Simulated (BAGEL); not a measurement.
# FGaH (SMILES [F][GaH]): a chain of runs

We compute a series of 9 runs (CASSCF(11,9)/def2-SVPD) of FGaH. 

The results are computed with BAGEL 1.2.2.

## (1) The system as given

FGaH: 3 atoms, total charge 0, spin state doublet. SMILES: `[F][GaH]`. The shape was changed from the relaxed one by the stated rule.

Bond lengths: F1–Ga2 1.767 Å, Ga2–H3 1.449 Å. Angles: F1–Ga2–H3 114.1°.

## (2) The energy at CASSCF(11,9)/def2-SVPD (DKH2, density fitting with tzvpp-jkfit, 2 states averaged) (run 1)

File casscf.json:

```json
{ "bagel" : [

{
  "title" : "molecule",
  "basis" : "def2-svpd.json",
  "df_basis" : "tzvpp-jkfit",
  "angstrom" : "true",
  "dkh" : "true",
  "geometry" : [
    { "atom" : "F", "xyz" : [   -1.186384,    0.305839,   -0.624471 ] },
    { "atom" : "Ga", "xyz" : [    0.358016,    0.324239,    0.234429 ] },
    { "atom" : "H", "xyz" : [    0.948600,   -0.985900,    0.417400 ] }
  ]
},
{
  "title" : "rohf",
  "charge" : 0,
  "nopen" : 1
},
{
  "title" : "casscf",
  "nstate" : 2,
  "nact" : 9,
  "nclosed" : 15,
  "charge" : 0,
  "nspin" : 1,
  "thresh" : 1.0e-7,
  "maxiter" : 200,
  "natocc" : "true"
},
{
  "title" : "print",
  "file" : "orbitals.molden",
  "orbitals" : "true"
}

]}
```

The basis set def2-SVPD is read from a file made from the Basis Set Exchange's data (not shown).

The run is started by

```
$ BAGEL_NUM_THREADS=1 BAGEL casscf.json > casscf.out
```

Log:

```text
* using 1 threads per process

  ===============================================================
  ===============================================================

  *** Geometry ***

  { "atom" : "F", "xyz" : [     -2.241941,      0.577952,     -1.180079 ] },
  { "atom" : "Ga", "xyz" : [      0.676552,      0.612723,      0.443007 ] },
  { "atom" : "H", "xyz" : [      1.792594,     -1.863081,      0.788772 ] },

  Number of auxiliary basis functions:      361

  Since a DF basis is specified, we compute 2- and 3-index integrals:
    o Being stored without compression. Storage requirement is 0.014 GB

  Number of basis functions:       69
  Number of electrons      :       41

    * METHOD: MOLECULE                             0.09

  *** Open-shell HF ***

  === Nuclear Repulsion ===
    96.6266881733

      * DIIS with orbital gradients will be used.

  === ROHF iteration (def2-svpd.json) ===
      0      -2037.11602652          0.05643965           0.05
      1      -2037.19742037          0.05680469           0.05
      2      -2037.28898311          0.03670966           0.06
      3      -2037.38393531          0.00253061           0.06
      4      -2037.38542775          0.00112309           0.06
      5      -2037.38582193          0.00054762           0.07
      6      -2037.38594058          0.00013499           0.06
      7      -2037.38597790          0.00001936           0.06
      8      -2037.38598619          0.00000649           0.06
      9      -2037.38598663          0.00000220           0.06
     10      -2037.38598668          0.00000095           0.06
     11      -2037.38598667          0.00000031           0.05
     12      -2037.38598668          0.00000016           0.06
     13      -2037.38598668          0.00000004           0.06
     14      -2037.38598668          0.00000002           0.06
     15      -2037.38598668          0.00000000           0.05
    * SCF iteration converged.

    * S^2 (ROHF) is 0.7500

    * Permanent dipole moment:
           (   -0.946000,    -0.033064,    -0.528514) a.u.

    * METHOD: ROHF                                 1.10

  ---------------------------
      CASSCF calculation
  ---------------------------

    * nstate   :      2
    * nclosed  :     15
    * nact     :      9
    * nvirt    :     45
  === CASSCF iteration (def2-svpd.json) ===

    * Using the second-order algorithm

      0  0     -2037.38649234     8.31e-03      0.29
      0  1     -2037.13924614     0.00e+00      0.29

  ERROR: EXCEPTION RAISED:  max size reached in AugHess
```

Wall time 3 s (1 thread of Arm Neoverse V2, shared host); peak memory 0.081 GiB.

The run stopped without converging.

## (3) Bond 3-2 at 1.610 A: the energy at CASSCF(11,9)/def2-SVPD (DKH2, density fitting with tzvpp-jkfit, 2 states averaged) (run 2)

File casscf.json:

```json
{ "bagel": [

{
  "title": "molecule",
  "basis": "def2-svpd.json",
  "df_basis": "tzvpp-jkfit",
  "angstrom": "true",
  "dkh": "true",
  "geometry": [
    { "atom": "F", "xyz": [      -1.252018,       0.451440,      -0.644806 ] },
    { "atom": "Ga", "xyz": [       0.292382,       0.469840,       0.214094 ] },
    { "atom": "H", "xyz": [       0.948600,      -0.985900,       0.417400 ] }
  ]
},

{
  "title": "rohf",
  "nopen": 1
},

{
  "title": "casscf",
  "nstate": 2,
  "nact": 9,
  "nclosed": 15,
  "nspin": 1,
  "thresh": 1.0e-7,
  "maxiter": 200,
  "natocc": "true"
},

{
  "title": "print",
  "file": "orbitals.molden",
  "orbitals": "true"
}

]}
```

The basis set def2-SVPD is read from a file made from the Basis Set Exchange's data (not shown).

The run is started by

```
$ BAGEL_NUM_THREADS=1 BAGEL casscf.json > casscf.out
```

Log:

```text
* using 1 threads per process

  ===============================================================
  ===============================================================

  *** Geometry ***

  { "atom" : "F", "xyz" : [     -2.365971,      0.853098,     -1.218507 ] },
  { "atom" : "Ga", "xyz" : [      0.552522,      0.887869,      0.404579 ] },
  { "atom" : "H", "xyz" : [      1.792594,     -1.863081,      0.788772 ] },

  Number of auxiliary basis functions:      361

  Since a DF basis is specified, we compute 2- and 3-index integrals:
    o Being stored without compression. Storage requirement is 0.014 GB

  Number of basis functions:       69
  Number of electrons      :       41

    * METHOD: MOLECULE                             0.09

  *** Open-shell HF ***

  === Nuclear Repulsion ===
    95.4128353208

      * DIIS with orbital gradients will be used.

  === ROHF iteration (def2-svpd.json) ===
      0      -2037.12268146          0.05608612           0.06
      1      -2037.19960056          0.05684839           0.06
      2      -2037.29141715          0.03688016           0.06
      3      -2037.38806649          0.00256341           0.06
      4      -2037.38984421          0.00126442           0.06
      5      -2037.39043502          0.00069231           0.06
      6      -2037.39065526          0.00019167           0.06
      7      -2037.39072832          0.00003124           0.06
      8      -2037.39074706          0.00001205           0.05
      9      -2037.39074802          0.00000517           0.05
     10      -2037.39074837          0.00000235           0.05
     11      -2037.39074830          0.00000095           0.05
     12      -2037.39074840          0.00000050           0.05
     13      -2037.39074840          0.00000012           0.05
     14      -2037.39074841          0.00000004           0.05
     15      -2037.39074841          0.00000002           0.05
     16      -2037.39074841          0.00000001           0.05
    * SCF iteration converged.

    * S^2 (ROHF) is 0.7500

    * Permanent dipole moment:
           (   -0.893788,    -0.155391,    -0.513056) a.u.

    * METHOD: ROHF                                 1.10

  ---------------------------
      CASSCF calculation
  ---------------------------

    * nstate   :      2
    * nclosed  :     15
    * nact     :      9
    * nvirt    :     45
  === CASSCF iteration (def2-svpd.json) ===

    * Using the second-order algorithm

      0  0     -2037.39095172     1.16e-02      0.15
      0  1     -2036.95487737     0.00e+00      0.15

  ERROR: EXCEPTION RAISED:  max size reached in AugHess
```

Wall time 3.3 s (1 thread of Arm Neoverse V2, shared host); peak memory 0.081 GiB.

The run stopped without converging.

Runs 3 to 8 aren't shown in full; the table further down has their settings and results.

## (4) Bond 3-2 at 4.829 A: the energy at CASSCF(11,9)/def2-SVPD (DKH2, density fitting with tzvpp-jkfit, 2 states averaged) (run 9)

File calc.json:

```json
{ "bagel": [

{
  "title": "molecule",
  "basis": "def2-svpd.json",
  "df_basis": "tzvpp-jkfit",
  "angstrom": true,
  "dkh": true,
  "geometry": [
    { "atom": "F", "xyz": [      -2.564413,       3.362829,      -1.051404 ] },
    { "atom": "Ga", "xyz": [      -1.020013,       3.381229,      -0.192504 ] },
    { "atom": "H", "xyz": [       0.948600,      -0.985900,       0.417400 ] }
  ]
},

{
  "title": "rohf",
  "nopen": 1
},

{
  "title": "casscf",
  "nstate": 2,
  "nact": 9,
  "nclosed": 15,
  "nspin": 1,
  "thresh": 1.0e-7,
  "maxiter": 200,
  "natocc": true
},

{
  "title": "print",
  "file": "orbitals.molden",
  "orbitals": true
}

]}
```

The basis set def2-SVPD is read from a file made from the Basis Set Exchange's data (not shown).

The run is started by

```
$ BAGEL_NUM_THREADS=1 BAGEL calc.json > calc.out
```

Log:

```text
* using 1 threads per process

  ===============================================================
  ===============================================================

  *** Geometry ***

  { "atom" : "F", "xyz" : [     -4.846038,      6.354826,     -1.986866 ] },
  { "atom" : "Ga", "xyz" : [     -1.927545,      6.389597,     -0.363780 ] },
  { "atom" : "H", "xyz" : [      1.792594,     -1.863081,      0.788772 ] },

  Number of auxiliary basis functions:      361

  Since a DF basis is specified, we compute 2- and 3-index integrals:
    o Being stored without compression. Storage requirement is 0.014 GB

  Number of basis functions:       69
  Number of electrons      :       41

    * METHOD: MOLECULE                             0.09

  *** Open-shell HF ***

  === Nuclear Repulsion ===
    87.7628904947

      * DIIS with orbital gradients will be used.

  === ROHF iteration (def2-svpd.json) ===
      0      -2037.08739195          0.05629995           0.06
      1      -2037.15786213          0.05929545           0.05
      2      -2037.25496214          0.03856126           0.05
      3      -2037.36211541          0.00204099           0.05
      4      -2037.36275470          0.00063126           0.05
      5      -2037.36280799          0.00023245           0.05
      6      -2037.36281767          0.00006196           0.05
      7      -2037.36281855          0.00000752           0.05
      8      -2037.36281856          0.00000174           0.05
      9      -2037.36281856          0.00000044           0.05
     10      -2037.36281856          0.00000020           0.05
     11      -2037.36281856          0.00000003           0.05
     12      -2037.36281856          0.00000001           0.05
     13      -2037.36281856          0.00000000           0.05
    * SCF iteration converged.

    * S^2 (ROHF) is 0.7500

    * Permanent dipole moment:
           (   -0.806088,    -0.002263,    -0.447486) a.u.

    * METHOD: ROHF                                 0.92

  ---------------------------
      CASSCF calculation
  ---------------------------

    * nstate   :      2
    * nclosed  :     15
    * nact     :      9
    * nvirt    :     45
  === CASSCF iteration (def2-svpd.json) ===

    * Using the second-order algorithm

      0  0     -2037.36299721     3.23e-02      0.21
      0  1     -2036.12354977     0.00e+00      0.21

  ERROR: EXCEPTION RAISED:  max size reached in AugHess
```

It took 3 s on 1 thread of Arm Neoverse V2, shared host; peak memory 0.082 GiB.

The iterations ended before the threshold was met.

## (5) Overview of the runs

```
run              partner    energy (Eh)  wall time
  1  bond 3-2 at 1.449 A  not converged        3 s
  2  bond 3-2 at 1.610 A  not converged      3.3 s
  3  bond 3-2 at 1.690 A  not converged      3.3 s
  4  bond 3-2 at 2.334 A  not converged      3.3 s
  5  bond 3-2 at 2.575 A  not converged        3 s
  6  bond 3-2 at 2.897 A  not converged      3.3 s
  7  bond 3-2 at 3.219 A  not converged      3.3 s
  8  bond 3-2 at 3.702 A  not converged        3 s
  9  bond 3-2 at 4.829 A  not converged        3 s
```
